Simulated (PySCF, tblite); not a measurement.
# BH₉N₄O₂Si, a fragment of a glass network (2-ring): NMR shifts, core binding energies and electronic excitations, part 2 of 2

tblite 0.8.0 and PySCF 2.14.0. Atoms count from 0, parts from 1. Earlier steps stand in the parts before.

## (5) X-ray photoelectron lines: SCAN, X2C

The job: settings as JSON, then the geometry in Å.

```
{"job": {"kind": "xps", "holes": 5}, "charge": 0, "multiplicity": 1}
N      1.874678    -0.034194    -0.444788
B      0.755939     0.318120    -1.283035
N      0.869947     0.477776    -2.682639
O     -0.494222     0.442087    -0.705015
Si    -0.868869    -0.242466     0.763558
N     -0.067462     0.627123     2.027378
N     -2.573134    -0.174190     0.882733
O     -0.250549    -1.783925     0.809411
H      1.840298     0.317593     0.509918
H      2.814830    -0.034208    -0.818451
H      1.737742     0.450368    -3.195048
H      0.049069     0.618956    -3.253026
H      0.156988     0.122023     2.877613
H     -0.361721     1.574586     2.238817
H     -3.125920    -0.463117     0.083239
H     -3.022569    -0.440896     1.750244
H      0.653117    -1.778699     0.458071
```

Level: delta-SCF UKS SCAN, pcX-2 on the ionised atom, pcseg-1 elsewhere, spin-free X2C.

The program printed:

```text
ground state, core basis on atom 0 (N), 192 functions
  cycle   1  E = -689.78083934  |g| = 1.19e+00
  cycle   2  E = -689.38450728  |g| = 1.84e+00
  cycle   3  E = -690.05536987  |g| = 1.92e-01
  cycle   4  E = -690.06189322  |g| = 6.25e-02
  cycle   5  E = -690.06268485  |g| = 1.25e-02
  cycle   6  E = -690.06270499  |g| = 7.77e-03
  cycle   7  E = -690.06271645  |g| = 2.18e-03
  cycle   8  E = -690.06271635  |g| = 5.54e-04
  cycle   9  E = -690.06271746  |g| = 1.56e-04
  E(ground) = -690.11824316 Eh
hole in N 1s of atom 0
  cycle   1  E = -674.50370494  |g| = 1.86e+00
  cycle   2  E = -671.13076571  |g| = 2.72e+00
  cycle   3  E = -674.78865244  |g| = 9.08e-01
  cycle   4  E = -675.14510647  |g| = 3.44e-01
  cycle   5  E = -675.18961286  |g| = 1.32e-01
  cycle   6  E = -675.19551090  |g| = 6.36e-02
  cycle   7  E = -675.19703608  |g| = 1.32e-02
  cycle   8  E = -675.19709631  |g| = 5.29e-03
  cycle   9  E = -675.19710642  |g| = 2.51e-03
  cycle  10  E = -675.19710979  |g| = 9.92e-04
  cycle  11  E = -675.19710796  |g| = 3.27e-04
  E(ion) = -675.25228106 Eh   <S^2> = 0.7639   hole on atom = 1.000   binding energy = 404.523 eV
ground state, core basis on atom 1 (B), 192 functions
  cycle   1  E = -690.04752840  |g| = 5.31e-02
  cycle   2  E = -690.04742712  |g| = 3.82e-02
  cycle   3  E = -690.04767386  |g| = 1.94e-02
  cycle   4  E = -690.04774564  |g| = 6.81e-03
  cycle   5  E = -690.04775521  |g| = 7.12e-04
  cycle   6  E = -690.04775576  |g| = 4.19e-04
  E(ground) = -690.10688376 Eh
hole in B 1s of atom 1
  cycle   1  E = -682.43077090  |g| = 1.18e+00
  cycle   2  E = -680.12018988  |g| = 2.02e+00
  cycle   3  E = -682.53941725  |g| = 7.60e-01
  cycle   4  E = -682.79015763  |g| = 2.55e-01
  cycle   5  E = -682.81645295  |g| = 1.29e-01
  cycle   6  E = -682.82295667  |g| = 5.99e-02
  cycle   7  E = -682.82441138  |g| = 2.16e-02
  cycle   8  E = -682.82460110  |g| = 8.81e-03
  cycle   9  E = -682.82464377  |g| = 3.10e-03
  cycle  10  E = -682.82465283  |g| = 1.82e-03
  cycle  11  E = -682.82465680  |g| = 1.21e-03
  cycle  12  E = -682.82465632  |g| = 6.53e-04
  cycle  13  E = -682.82465761  |g| = 2.76e-04
  E(ion) = -682.88484634 Eh   <S^2> = 0.7770   hole on atom = 1.000   binding energy = 196.522 eV
ground state, core basis on atom 2 (N), 192 functions
  cycle   1  E = -690.06284602  |g| = 7.23e-02
  cycle   2  E = -690.06282913  |g| = 1.44e-02
  cycle   3  E = -690.06277032  |g| = 2.25e-02
  cycle   4  E = -690.06287027  |g| = 1.23e-03
  cycle   5  E = -690.06287047  |g| = 3.75e-04
  E(ground) = -690.11879403 Eh
hole in N 1s of atom 2
  cycle   1  E = -674.50525312  |g| = 1.86e+00
  cycle   2  E = -668.29500321  |g| = 3.04e+00
  cycle   3  E = -674.59087931  |g| = 1.08e+00
  cycle   4  E = -675.12707580  |g| = 3.79e-01
  cycle   5  E = -675.17536186  |g| = 2.18e-01
  cycle   6  E = -675.19101214  |g| = 9.78e-02
  cycle   7  E = -675.19447556  |g| = 2.07e-02
  cycle   8  E = -675.19461702  |g| = 9.62e-03
  cycle   9  E = -675.19465206  |g| = 3.30e-03
  cycle  10  E = -675.19465782  |g| = 1.21e-03
  cycle  11  E = -675.19465783  |g| = 5.89e-04
  cycle  12  E = -675.19465780  |g| = 2.12e-04
  E(ion) = -675.24957433 Eh   <S^2> = 0.7632   hole on atom = 1.000   binding energy = 404.612 eV
ground state, core basis on atom 4 (Si), 203 functions
  cycle   1  E = -690.16809692  |g| = 2.93e-01
  cycle   2  E = -690.16813240  |g| = 7.06e-02
  cycle   3  E = -690.16828805  |g| = 5.60e-02
  cycle   4  E = -690.16885793  |g| = 9.58e-03
  cycle   5  E = -690.16887639  |g| = 2.11e-03
  cycle   6  E = -690.16887638  |g| = 2.41e-04
  E(ground) = -690.18515322 Eh
hole in Si 2p of atom 4
  cycle   1  E = -685.88773905  |g| = 1.25e+00
  cycle   2  E = -685.66943392  |g| = 1.24e+00
  cycle   3  E = -686.13580116  |g| = 3.82e-01
  cycle   4  E = -686.19782160  |g| = 1.03e-01
  cycle   5  E = -686.20073743  |g| = 4.72e-02
  cycle   6  E = -686.20159153  |g| = 1.75e-02
  cycle   7  E = -686.20171030  |g| = 5.76e-03
  cycle   8  E = -686.20172355  |g| = 1.54e-03
  cycle   9  E = -686.20172477  |g| = 5.07e-04
  cycle  10  E = -686.20172548  |g| = 1.97e-04
  E(ion) = -686.22974104 Eh   <S^2> = 0.7512   hole on atom = 1.003   binding energy = 107.632 eV
  2p3/2 = 107.397 eV   2p1/2 = 108.022 eV
ground state, core basis on atom 7 (O), 192 functions
  cycle   1  E = -690.08143732  |g| = 1.00e-01
  cycle   2  E = -690.08094329  |g| = 6.76e-02
  cycle   3  E = -690.08117450  |g| = 5.81e-02
  cycle   4  E = -690.08175366  |g| = 6.07e-03
  cycle   5  E = -690.08176431  |g| = 1.19e-03
  cycle   6  E = -690.08176556  |g| = 4.42e-04
  E(ground) = -690.13710235 Eh
hole in O 1s of atom 7
  cycle   1  E = -669.50584810  |g| = 2.22e+00
  cycle   2  E = -667.90164373  |g| = 2.56e+00
  cycle   3  E = -670.05598519  |g| = 7.57e-01
  cycle   4  E = -670.25284566  |g| = 3.95e-01
  cycle   5  E = -670.31575406  |g| = 1.13e-01
  cycle   6  E = -670.32009963  |g| = 5.16e-02
  cycle   7  E = -670.32127465  |g| = 1.03e-02
  cycle   8  E = -670.32131639  |g| = 3.86e-03
  cycle   9  E = -670.32132282  |g| = 1.49e-03
  cycle  10  E = -670.32132334  |g| = 8.84e-04
  cycle  11  E = -670.32132175  |g| = 2.59e-04
  E(ion) = -670.37818484 Eh   <S^2> = 0.7618   hole on atom = 1.000   binding energy = 537.668 eV
```


The holes in one table. −ε is the ground-state orbital energy:

| hole | stands for | ΔSCF (eV; 2p as the shell's mean) | −ε (eV) | ⟨S²⟩ |
| --- | --- | --- | --- | --- |
| N1s on N0 | N0 | 404.52 | 385.2 | 0.764 |
| B1s on B1 | B1 | 196.52 | 180.3 | 0.777 |
| N1s on N2 | N2 | 404.61 | 385.2 | 0.763 |
| Si2p on Si4 | Si4 | 107.61 | 96.5 | 0.751 |
| O1s on O7 | O7 | 537.67 | 515.9 | 0.762 |

With the spin-orbit splitting: Si4 2p3/2 107.40, 2p1/2 108.02 eV. The table gives each 2p level as the mean over the whole 2p shell (two parts 2p3/2, one part 2p1/2), which differs a little from the single hole in the log.

## (6) TDDFT and polarisability: CAM-B3LYP/def2-SVPD

Settings changed since step 5:

```diff
@@ -1,2 +1,2 @@
-{"job": {"kind": "xps", "holes": 5}, "charge": 0, "multiplicity": 1}
+{"job": {"kind": "uv", "xc": "CAM-B3LYP", "basis": "def2-SVPD", "nstates": 6, "ntriplets": 2, "ip": true}, "charge": 0, "multiplicity": 1}
 N      1.874678    -0.034194    -0.444788
```

Method: TDDFT CAM-B3LYP/def2-SVPD, vertical, gas phase, core orbitals frozen in the response.

The program printed:

```text
coarse grid: 14712 points
cycle   1  E = -688.7094156231  dE =  1.098e+00  |g| = 1.074e+00  |ddm| = 7.252e+00
cycle   2  E = -688.6400232989  dE =  6.939e-02  |g| = 1.276e+00  |ddm| = 4.501e+00
cycle   3  E = -688.9398892017  dE = -2.999e-01  |g| = 1.040e-01  |ddm| = 1.932e+00
cycle   4  E = -688.9414551202  dE = -1.566e-03  |g| = 5.184e-02  |ddm| = 1.951e-01
cycle   5  E = -688.9420128977  dE = -5.578e-04  |g| = 6.621e-03  |ddm| = 1.109e-01
cycle   6  E = -688.9420221605  dE = -9.263e-06  |g| = 2.073e-03  |ddm| = 2.214e-02
final grid: 137872 points
cycle   7  E = -689.0365467231  dE = -3.538e-05  |g| = 5.665e-03  |ddm| = 1.236e-01
cycle   8  E = -689.0365451011  dE =  1.622e-06  |g| = 6.590e-03  |ddm| = 2.048e-02
cycle   9  E = -689.0365536068  dE = -8.506e-06  |g| = 5.500e-04  |ddm| = 8.635e-03
cycle  10  E = -689.0365536560  dE = -4.917e-08  |g| = 2.607e-04  |ddm| = 1.294e-03
cycle  11  E = -689.0365536699  dE = -1.392e-08  |g| = 5.168e-05  |ddm| = 7.389e-04
cycle  12  E = -689.0365536706  dE = -6.803e-10  |g| = 1.110e-05  |ddm| = 1.498e-04
converged SCF energy = -689.0365536706

Static polarisability (au): isotropic 76.627, principal 66.434 76.652 86.795

Singlet excitations
state   eV       nm        f      main configurations
  1   6.2761    197.5   0.00331   H->L 0.76, H->L+1 0.16
  2   6.7154    184.6   0.05075   H-1->L 0.49, H-1->L+1 0.31
  3   6.9571    178.2   0.05849   H-2->L 0.46, H-2->L+1 0.31, H-1->L+2 0.13
  4   7.1897    172.4   0.06633   H-3->L 0.56, H->L+2 0.10, H->L+3 0.10
  5   7.6891    161.2   0.01184   H->L+1 0.47, H->L+4 0.18, H->L 0.14
  6   7.9608    155.7   0.00704   H->L+2 0.18, H->L+3 0.17, H-3->L 0.15

Triplet excitations (Tamm-Dancoff, eV): 6.0543 6.3884
```

Hardware: 1 thread of Arm Neoverse V1, shared host; peak memory 1.3 GiB.

The orbitals next to the gap, with their largest atomic shares:

```
orbital     eV                       atoms
 HOMO−3  -9.59   N0 27 %, O3 27 %, N2 16 %
 HOMO−2  -9.30   N5 39 %, N6 30 %, Si4 9 %
 HOMO−1  -8.99   N6 43 %, N5 26 %, Si4 5 %
   HOMO  -8.62    N2 43 %, N0 28 %, B1 8 %
   LUMO   0.69   B1 39 %, Si4 13 %, H9 6 %
 LUMO+1   1.26  Si4 20 %, B1 15 %, H15 9 %
 LUMO+2   2.15  O3 15 %, H14 12 %, O7 10 %
```

With each of the 6 states as a Gaussian band of 0.4 eV half-width at 1/e, the curve within the window shown has maxima at 177 nm (ε 5,800) L/(mol cm). Beyond the last state computed it falls off for lack of states. The curve at chosen wavelengths:

| nm | ε (L/mol/cm) |
| --- | --- |
| 150 | 227 |
| 153 | 437 |
| 155 | 601 |
| 158 | 880 |
| 161 | 1285 |
| 164 | 1969 |
| 166 | 2618 |
| 169 | 3776 |
| 172 | 4876 |
| 174 | 5409 |
| 177 | 5755 |
| 180 | 5533 |
| 183 | 4859 |
| 185 | 4252 |
| 188 | 3256 |
| 191 | 2314 |
| 194 | 1537 |
| 196 | 1133 |
| 199 | 690 |
| 202 | 406 |
| 204 | 282 |
| 207 | 161 |
| 210 | 91 |
| 213 | 50 |
| 215 | 34 |
| 218 | 18 |

Further results of this job:

```csv
property,computed
dipole moment (D),1.45
polarisability (Å³),11.35
HOMO–LUMO gap (eV),9.31
−ε(HOMO) (eV),8.62
```

## (7) Outcome

This closing draws on all 2 parts.

```
                                                    quantity                                                     value
                                                 point group                                                        C1
                        rotational constants (main isotopes)                                      2.74, 1.18, 1.04 GHz
                       ¹H shifts against TMS (PBE0/pcSseg-1)  3.28, 3.00, 1.95, 1.64, 1.14, 0.69, 0.55, 0.41, 0.35 ppm
                      ¹⁵N shifts against NH3 (PBE0/pcSseg-1)                                55.0, 49.3, 30.2, 24.7 ppm
                 ¹¹B shifts against BF3·OEt2 (PBE0/pcSseg-1)                                                  23.2 ppm
                      ¹⁷O shifts against H2O (PBE0/pcSseg-1)                                           118.5, 70.2 ppm
                     ²⁹Si shifts against TMS (PBE0/pcSseg-1)                                                 -42.8 ppm
N1s binding energies, SCAN/pcX-2 (standing for 2 of 4 atoms)                                   N2 404.61, N0 404.52 eV
                            B1s binding energies, SCAN/pcX-2                                              B1 196.52 eV
                           Si2p binding energies, SCAN/pcX-2                                             Si4 107.61 eV
O1s binding energies, SCAN/pcX-2 (standing for 1 of 2 atoms)                                              O7 537.67 eV
                        lowest singlet (CAM-B3LYP/def2-SVPD)                               6.28 eV (198 nm), f = 0.003
                    brightest single state of those computed                               state 4, 7.19 eV, f = 0.066
                                              lowest triplet                                                   6.05 eV
```

What this shows: Bonds broke on relaxing, so the results belong to the rearranged structure. The start of the PBE0/def2-SVP relaxation was shaken at random by about 0.01 Å, so part of the energy gained, and of the first lengths quoted, undoes that. The optimisation took 22 steps and gained 0.311 eV; among the close pairs (by a distance rule), B1–O3 changed most, from 1.326 to 1.383 Å (PBE0/def2-SVP). Shifts at one fixed geometry are not the observed spectrum, which averages over the motion. At PBE0/pcSseg-1: The largest span, 110 ppm, is at O3, where the paramagnetic term is -185 ppm. At SCAN/pcX-2: The N1s levels kept as sound span 0.09 eV, from N0 up to N2. Only 2 of the 4 N atoms are covered by sound results. The lowest singlet, at 6.28 eV, is HOMO→LUMO 0.76, HOMO→LUMO+1 0.16 and is weak; of the 6 states computed, the strongest absorption comes from state 4 at 7.19 eV. The lowest triplet lies 0.22 eV below the lowest singlet (triplets in Tamm-Dancoff, singlets in full TDDFT). A capped cluster stands for the solid here, so long-range fields and strain are missing, and bands or shifts of the capping hydrogens have no counterpart in it.
